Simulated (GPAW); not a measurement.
# CuF in GPAW: the effect of volume over the given one

The system is CuF.

```
CELL_PARAMETERS angstrom
2.47101 0.00000 0.00000
0.00000 2.47101 0.00000
0.00000 0.00000 3.41650
ATOMIC_POSITIONS crystal
Cu 0.00000 0.00000 0.00000
F 0.50000 0.50000 0.50000
```

The cell was built by a generator and needn't be a form met in nature.

Alike in all runs:

```yaml
Program: GPAW 26.7.0
Task: phonons
Functional: PBEsol
Potentials_or_basis: PAW data sets generated in the run's folder for this functional
Cutoff: 680 eV
Basis: pw
Occupations: fermi-dirac, width 0.05 eV
Spin: no spin polarisation
```

Each run relaxes the cell or the atoms first.

```tsv
volume over the given one	k mesh	pressure (GPa)	highest phonon frequency (cm⁻¹)
1	9 × 9 × 7	-3.3	0
0.95	9 × 9 × 7	3.1	108
0.9	9 × 9 × 7	?	?
0.85	10 × 10 × 7	23.5	229
0.8	10 × 10 × 7	39.5	286
1.05	9 × 9 × 7	-8.1	0
```

**Question.** What does the run with volume over the given one 0.9 give?

**Answer.** Pressure 11.8 GPa; highest phonon frequency 172 cm⁻¹.

Worked out: A parabola through the other rows of the pressure, of slope -214 GPa per unit of volume over the given one there, gives 12.2 GPa, against the run's 11.8. A parabola through the other rows of the highest phonon frequency, of slope -1290 cm⁻¹ per unit of volume over the given one there, gives 153 cm⁻¹, against the run's 172.

Caveats: the cell is more than 3 GPa from zero pressure, which shifts response properties; with this Cu data set, volumes or pressures lay over 1.5 % or 2 GPa off other programs in two to four cells of ten; the cutoff is short for stress and forces, so pressures can be off by a GPa or more; the run has no spin polarisation; some modes are imaginary (some runs).

Runs at the PBE level aren't shown here.

Time and hardware: 6 timed runs behind this (PBEsol phonon) took 1.7 to 2.3 min of wall time each (median 2.1 min), on one thread of Arm Neoverse V1. The hosts were shared with other jobs, which can slow a run.
